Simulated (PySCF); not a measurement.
**C₅H₅O₂P: runs on many settings**

Which settings matter for C₅H₅O₂P (`Cc1coc(C=O)p1`)?

Computed with PySCF 2.14.0, with density-fitted response routines of our own, on a single molecule in the gas phase. Atoms count from 0, in the outputs and in this text.

**1. Starting geometry**

13 atoms, charge 0, multiplicity 1; geometry from: GFN2-xTB.

Bonds of the start (Å): C0–C1 1.49, C1–C2 1.36, C2–O3 1.33, O3–C4 1.35, C4–C5 1.44, C5–O6 1.21, C4–P7 1.74, P7–C1 1.78, C0–H8 1.09, C0–H9 1.09, C0–H10 1.09, C2–H11 1.08, C5–H12 1.11.

**2. Ultraviolet spectrum: PW91/Sadlej pVTZ**

Job settings and geometry (Å):

```
{"job": {"kind": "uv", "xc": "PW91", "basis": "Sadlej pVTZ", "nstates": 25, "ntriplets": 2, "tda": true, "scf": {"conv": 0.1, "max_cycle": 72}}, "charge": 0, "multiplicity": 1}
C     -2.393150     0.121816    -0.310792
C     -0.917192     0.036395    -0.111163
C     -0.299043    -0.857356     0.710480
O      1.026122    -0.793961     0.769568
C      1.496855     0.186189    -0.033467
C      2.916869     0.410241    -0.104507
O      3.427579     1.261074    -0.795768
P      0.287000     1.076454    -0.902770
H     -2.903068    -0.628213     0.289407
H     -2.759769     1.106841    -0.026514
H     -2.645843    -0.036141    -1.358011
H     -0.756872    -1.615528     1.323072
H      3.516124    -0.267326     0.532736
```

Level: TDA PW91/Sadlej pVTZ, vertical, gas phase, core orbitals frozen in the response.

The run is started by

```console
$ OMP_NUM_THREADS=1 python probes_run.py task.json out
```

One launch serves the whole session: the jobs run in the order shown.

The program printed:

```text
final grid: 117248 points
cycle   1  E = -685.0647633505  dE =  1.382e+00  |g| = 9.612e-01  |ddm| = 3.714e+01
cycle   2  E = -682.1017553037  dE =  2.963e+00  |g| = 2.943e+00  |ddm| = 1.048e+01
cycle   3  E = -685.0458041647  dE = -2.944e+00  |g| = 8.868e-01  |ddm| = 6.943e+00
cycle   4  E = -685.2539377294  dE = -2.081e-01  |g| = 2.200e-01  |ddm| = 2.956e+00
cycle   5  E = -685.2404434070  dE =  1.349e-02  |g| = 3.053e-01  |ddm| = 2.339e+00
converged SCF energy = -685.2404434070

Static polarisability (au): isotropic 96.581, principal 57.584 93.946 138.214

Singlet excitations
state   eV       nm        f      main configurations
  1   2.7966    443.3   0.00034   H->L 1.00
  2   4.1246    300.6   0.23459   H-1->L 0.65, H-2->L 0.23
  3   4.5995    269.6   0.00935   H-3->L 0.97
  4   4.6590    266.1   0.11176   H-2->L 0.63, H-1->L 0.21
  5   5.3388    232.2   0.00003   H->L+1 0.96
  6   5.4161    228.9   0.00007   H-4->L 0.94
  7   5.4198    228.8   0.04010   H->L+2 0.91
  8   5.6113    221.0   0.00017   H-1->L+2 0.95
  9   5.6843    218.1   0.00067   H->L+3 0.92
 10   5.8393    212.3   0.03853   H->L+4 0.82
 11   5.9780    207.4   0.00025   H-1->L+4 0.98
 12   6.0852    203.7   0.01428   H->L+5 1.00
 13   6.1340    202.1   0.10356   H-1->L+1 0.51, H-1->L+3 0.21
 14   6.2851    197.3   0.00406   H-2->L+2 0.93
 15   6.3234    196.1   0.00045   H-1->L+5 0.93
 16   6.3410    195.5   0.01420   H->L+6 0.63, H-1->L+3 0.16
 17   6.4064    193.5   0.06465   H->L+6 0.34, H-1->L+3 0.30, H-2->L+1 0.09
 18   6.4365    192.6   0.00239   H-5->L 0.79, H-6->L 0.17
 19   6.5358    189.7   0.02446   H->L+7 0.91
 20   6.5712    188.7   0.00484   H-1->L+6 1.00
 21   6.6275    187.1   0.00915   H-2->L+1 0.41, H-2->L+3 0.32
 22   6.6627    186.1   0.00424   H-2->L+4 0.98
 23   6.7071    184.9   0.00015   H->L+8 1.00
 24   6.7461    183.8   0.00118   H-1->L+7 0.99
 25   6.7510    183.7   0.00024   H->L+9 0.97

Triplet excitations (Tamm-Dancoff, eV): 2.4166 2.4920
```

It took 52 s on 1 thread of Intel Xeon at 2.70GHz, shared host; peak memory 0.69 GiB.

The run ended normally, but its values are not to be used for the molecule: the SCF threshold of 0.1 Eh is far too loose.

**3. NMR shieldings: PBE0/3-21G**

The job, as its differences from that of step 2:

```diff
@@ -1,4 +1,4 @@
-{"job": {"kind": "uv", "xc": "PW91", "basis": "Sadlej pVTZ", "nstates": 25, "ntriplets": 2, "tda": true, "scf": {"conv": 0.1, "max_cycle": 72}}, "charge": 0, "multiplicity": 1}
+{"job": {"kind": "nmr", "xc": "PBE0", "basis": "3-21G", "pop": false, "scf": {"max_cycle": 81}}, "charge": 0, "multiplicity": 1}
 C     -2.393150     0.121816    -0.310792
-C     -0.917192     0.036395    -0.111163
+C     -2.245554     0.113274    -0.290829
 C     -0.299043    -0.857356     0.710480
```

Method: GIAO PBE0/3-21G NMR shielding, non-relativistic, gas phase.

The program printed:

```text
final grid: 117248 points
cycle   1  E = -614.1012754783  dE =  2.405e+01  |g| = 1.325e+00  |ddm| = 1.713e+04
cycle   2  E = -608.5453204066  dE =  5.556e+00  |g| = 3.342e+00  |ddm| = 7.779e+00
cycle   3  E = -614.4392159359  dE = -5.894e+00  |g| = 8.730e-01  |ddm| = 6.684e+00
cycle   4  E = -613.5964589323  dE =  8.428e-01  |g| = 1.167e+00  |ddm| = 4.239e+00
cycle   5  E = -614.4298747552  dE = -8.334e-01  |g| = 7.069e-01  |ddm| = 4.794e+00
cycle   6  E = -614.7290747360  dE = -2.992e-01  |g| = 1.736e-01  |ddm| = 2.288e+00
cycle   7  E = -614.7310782422  dE = -2.004e-03  |g| = 1.869e-01  |ddm| = 3.135e-01
cycle   8  E = -614.7282901781  dE =  2.788e-03  |g| = 1.829e-01  |ddm| = 2.181e-01
cycle   9  E = -614.7249056277  dE =  3.385e-03  |g| = 1.998e-01  |ddm| = 6.617e-02
cycle  10  E = -614.7451152499  dE = -2.021e-02  |g| = 4.442e-02  |ddm| = 4.452e-01
cycle  11  E = -614.7454818646  dE = -3.666e-04  |g| = 3.275e-02  |ddm| = 1.357e-01
cycle  12  E = -614.7458858103  dE = -4.039e-04  |g| = 1.276e-02  |ddm| = 1.046e-01
cycle  13  E = -614.7459453061  dE = -5.950e-05  |g| = 5.491e-03  |ddm| = 2.319e-02
cycle  14  E = -614.7459560211  dE = -1.071e-05  |g| = 2.252e-03  |ddm| = 7.988e-03
cycle  15  E = -614.7459581343  dE = -2.113e-06  |g| = 7.264e-04  |ddm| = 6.581e-03
cycle  16  E = -614.7459582141  dE = -7.980e-08  |g| = 5.707e-04  |ddm| = 2.322e-03
cycle  17  E = -614.7459583685  dE = -1.544e-07  |g| = 1.187e-04  |ddm| = 2.107e-03
cycle  18  E = -614.7459583727  dE = -4.110e-09  |g| = 7.327e-05  |ddm| = 4.689e-04
cycle  19  E = -614.7459583741  dE = -1.452e-09  |g| = 6.243e-05  |ddm| = 3.303e-04
cycle  20  E = -614.7459583754  dE = -1.287e-09  |g| = 3.427e-05  |ddm| = 1.587e-04
cycle  21  E = -614.7459583760  dE = -5.882e-10  |g| = 1.268e-05  |ddm| = 2.050e-04
converged SCF energy = -614.7459583760

GIAO shielding tensors (ppm)
atom      isotropic    diamagn.    paramagn.     s11        s22        s33       span
  0 C     1563.672     345.228    1218.444    173.973    175.115   4341.927   4167.954
  1 C     1997.672     348.745    1648.927    164.421    200.856   5627.738   5463.317
  2 C     2072.222     250.432    1821.790   -734.095    157.646   6793.116   7527.211
  3 O     -163.300     404.128    -567.427  -1133.048    146.062    497.087   1630.135
  4 C     -143.303     263.532    -406.835   -628.797     81.404    117.485    746.282
  5 C       41.739     242.231    -200.492   -110.010    108.563    126.665    236.676
  6 O     -458.748     396.333    -855.081  -2163.221    384.644    402.335   2565.556
  7 P     6240.496     958.863    5281.633  -2232.841   -195.352  21149.681  23382.522
  8 H      108.628      34.477      74.151     13.161     38.367    274.355    261.194
  9 H       93.545      33.599      59.946      7.940     36.338    236.358    228.418
 10 H       93.557      33.617      59.940      7.924     36.335    236.412    228.488
 11 H       95.842      27.430      68.413    -89.285     16.057    360.754    450.039
 12 H       28.411      25.592       2.819     21.140     21.685     42.407     21.267
```

Wall time 14 s (1 thread of Intel Xeon at 2.70GHz, shared host); peak memory 0.54 GiB.

The run ended normally, but its values are not to be used for the molecule: one atom of the first bond was moved so that the bond is 0.1 times as long.

**4. Spin-spin couplings: PBE0/MINI**

The job, as its differences from that of step 3:

```diff
@@ -1,4 +1,4 @@
-{"job": {"kind": "nmr", "xc": "PBE0", "basis": "3-21G", "pop": false, "scf": {"max_cycle": 81}}, "charge": 0, "multiplicity": 1}
+{"job": {"kind": "j", "xc": "PBE0", "basis": "MINI", "scf": {"level_shift": 0.1, "aux": "def2-universal-jkfit"}}, "charge": 0, "multiplicity": 1}
 C     -2.393150     0.121816    -0.310792
-C     -2.245554     0.113274    -0.290829
+C     -0.917192     0.036395    -0.111163
 C     -0.299043    -0.857356     0.710480
```

Method: PBE0/MINI indirect spin-spin coupling, non-relativistic, gas phase.

The program printed:

```text
final grid: 117248 points
cycle   1  E = -680.2175708512  dE =  1.777e+00  |g| = 6.661e-01  |ddm| = 6.053e+00
cycle   2  E = -680.0334193665  dE =  1.842e-01  |g| = 1.140e+00  |ddm| = 2.551e+00
cycle   3  E = -680.3677077176  dE = -3.343e-01  |g| = 2.577e-01  |ddm| = 1.279e+00
cycle   4  E = -680.3866138840  dE = -1.891e-02  |g| = 7.976e-02  |ddm| = 3.280e-01
cycle   5  E = -680.3885821143  dE = -1.968e-03  |g| = 1.257e-02  |ddm| = 1.144e-01
cycle   6  E = -680.3886339775  dE = -5.186e-05  |g| = 4.662e-03  |ddm| = 2.476e-02
cycle   7  E = -680.3886404456  dE = -6.468e-06  |g| = 1.453e-03  |ddm| = 7.259e-03
cycle   8  E = -680.3886409666  dE = -5.210e-07  |g| = 5.982e-04  |ddm| = 1.975e-03
cycle   9  E = -680.3886410665  dE = -9.988e-08  |g| = 1.674e-04  |ddm| = 8.887e-04
cycle  10  E = -680.3886410760  dE = -9.446e-09  |g| = 2.654e-05  |ddm| = 2.705e-04
cycle  11  E = -680.3886410763  dE = -2.951e-10  |g| = 8.295e-06  |ddm| = 5.343e-05
level shift removed, Fock matrix diagonalised once more
converged SCF energy = -680.3886410763

Indirect spin-spin couplings (Hz)
  i      j    bonds     total        FC       PSO       DSO        SD
  0 C    1 C    1     29.312    30.500    -1.450     0.261         -
  0 C    2 C    2      1.032     1.211    -0.183     0.004         -
  0 C    3 O    3      0.130    -0.237     0.328     0.040         -
  0 C    4 C    3      2.029     2.123    -0.031    -0.063         -
  0 C    5 C    4     -0.187    -0.131     0.003    -0.059         -
  0 C    7 P    2      7.486     8.402    -0.944    -0.017     0.045
  0 C    8 H    1     72.453    71.417     0.167     0.869         -
  0 C    9 H    1     73.134    72.094     0.170     0.870         -
  0 C   10 H    1     73.137    72.097     0.170     0.870         -
  0 C   11 H    3      1.130     1.249    -0.095    -0.024         -
  1 C    2 C    1     37.854    44.712    -7.202     0.343         -
  1 C    3 O    2      2.501     1.070     1.443    -0.013         -
  1 C    4 C    2      0.471     0.487    -0.100     0.084         -
  1 C    5 C    3      1.789     1.816     0.031    -0.058         -
  1 C    6 O    4      0.223     0.221    -0.034     0.036         -
  1 C    7 P    1    -88.131   -63.628   -28.760     0.302     3.955
  1 C    8 H    2     -4.567    -4.378    -0.220     0.031         -
  1 C    9 H    2     -5.509    -5.509    -0.068     0.068         -
  1 C   10 H    2     -5.505    -5.505    -0.069     0.068         -
  1 C   11 H    2     -1.449     0.086    -1.291    -0.243         -
  1 C   12 H    4     -0.214     0.107    -0.034    -0.287         -
  2 C    3 O    1     20.500    13.586     7.105    -0.191         -
  2 C    4 C    2      2.706     2.778    -0.101     0.029         -
  2 C    5 C    3      1.237     1.175     0.137    -0.075         -
  2 C    6 O    4     -1.205    -0.619    -0.631     0.045         -
  2 C    7 P    2     -9.850    -4.601    -0.349     0.007    -4.907
  2 C    8 H    3      2.412     2.405    -0.206     0.213         -
  2 C    9 H    3      3.633     3.905    -0.038    -0.233         -
  2 C   10 H    3      3.638     3.910    -0.038    -0.233         -
  2 C   11 H    1    103.422   101.969     0.071     1.383         -
  3 O    4 C    1     26.551    18.966     7.799    -0.214         -
  3 O    5 C    2     -7.001    -7.042     0.070    -0.029         -
  3 O    7 P    2     11.435    -2.128    17.584     0.010    -4.030
  3 O    8 H    4      0.317    -0.040     0.239     0.118         -
  3 O    9 H    4      0.226    -0.109     0.182     0.153         -
  3 O   10 H    4      0.227    -0.109     0.182     0.154         -
  3 O   11 H    2     -8.973   -10.134     1.095     0.067         -
  3 O   12 H    3      0.926     1.081    -0.018    -0.137         -
  4 C    5 C    1     33.413    35.945    -2.905     0.374         -
  4 C    6 O    2     -0.017     0.010    -0.024    -0.003         -
  4 C    7 P    1   -107.154   -77.908   -39.155     0.346     9.562
  4 C    8 H    4     -0.198     0.121    -0.061    -0.259         -
  4 C    9 H    4     -0.986    -0.759     0.001    -0.228         -
  4 C   10 H    4     -0.985    -0.757     0.001    -0.228         -
  4 C   11 H    3      3.119     3.863    -0.213    -0.531         -
  4 C   12 H    2      6.997     7.369    -0.461     0.090         -
  5 C    6 O    1     39.951    23.837    16.258    -0.144         -
  5 C    7 P    2     -2.970    -0.716     1.143     0.006    -3.404
  5 C   11 H    4      0.153     0.403     0.061    -0.310         -
  5 C   12 H    1     90.567    89.299    -0.088     1.356         -
  6 O    7 P    3    -31.625    -3.042   -12.324    -0.006   -16.252
  6 O    9 H    6      0.231     0.122     0.021     0.089         -
  6 O   10 H    6      0.231     0.121     0.021     0.088         -
  6 O   11 H    5      0.299     0.169    -0.045     0.175         -
  6 O   12 H    2      3.799    -1.478     4.998     0.279         -
  7 P    8 H    3      5.608     6.529    -0.597    -0.525     0.201
  7 P    9 H    3      0.082     1.060    -0.972     0.003    -0.008
  7 P   10 H    3      0.079     1.057    -0.972     0.003    -0.009
  7 P   11 H    3     -3.013    -0.573    -1.425    -0.722    -0.293
  7 P   12 H    3      5.355     6.309     0.159    -0.571    -0.542
  8 H    9 H    2     -9.261    -7.890     0.691    -2.062         -
  8 H   10 H    2     -9.260    -7.889     0.691    -2.062         -
  8 H   11 H    4      0.778    -0.220    -0.346     1.344         -
  8 H   12 H    6     -0.521     0.123     0.130    -0.774         -
  9 H   10 H    2    -10.418    -9.149     0.696    -1.965         -
  9 H   11 H    4     -1.681    -0.848     0.167    -0.999         -
  9 H   12 H    6     -0.758    -0.036     0.137    -0.859         -
 10 H   11 H    4     -1.680    -0.847     0.167    -1.001         -
 10 H   12 H    6     -0.759    -0.036     0.137    -0.860         -
 11 H   12 H    5     -0.911    -0.112     0.110    -0.909         -
```

Run time: 9.3 s. Hardware: 1 thread of Intel Xeon at 2.70GHz, shared host; peak memory 0.56 GiB.

This basis has no tight s functions, so the Fermi-contact terms are rough.

Couplings of 1 Hz or more, nine at most for each number of bonds, with means over like pairs (isotopes 13C, 1H, 17O, 31P):

```
  pair  bonds  J (Hz)  Fermi contact (Hz)  dihedral (°)
 C4–P7      1  -107.2               -77.9             –
C2–H11      1   103.4               102.0             –
C5–H12      1    90.6                89.3             –
 C1–P7      1   -88.1               -63.6             –
 C0–H8      1    72.9                71.9             –
 C5–O6      1    40.0                23.8             –
 C1–C2      1    37.9                44.7             –
 C4–C5      1    33.4                35.9             –
 C0–C1      1    29.3                30.5             –
 O3–P7      2    11.4                -2.1             –
 C2–P7      2    -9.8                -4.6             –
 H8–H9      2    -9.6                -8.3             –
O3–H11      2    -9.0               -10.1             –
 C0–P7      2     7.5                 8.4             –
 O3–C5      2    -7.0                -7.0             –
C4–H12      2     7.0                 7.4             –
 C1–H8      2    -5.2                -5.1             –
O6–H12      2     3.8                -1.5             –
 O6–P7      3   -31.6                -3.0             0
P7–H12      3     5.4                 6.3           180
 C2–H8      3     3.2                 3.4             –
C4–H11      3     3.1                 3.9           180
P7–H11      3    -3.0                -0.6          -180
 C0–C4      3     2.0                 2.1           180
 P7–H8      3     1.9                 2.9             –
 C1–C5      3     1.8                 1.8          -180
 C2–C5      3     1.2                 1.2          -180
 C2–O6      4    -1.2                -0.6             –
```

The spin-dipole term was solved for some atoms only; pairs without it lack that part.

The response was solved for the nuclei of C, H, P alone, so couplings that need other nuclei can be missing.

Quadrupole couplings from the field gradients of the same density:

```
atom  isotope  eQq/h (MHz)     η
  O6      17O         15.8  0.31
  O3      17O        -12.0  0.15
```

(Continued in part 2 of 2.)
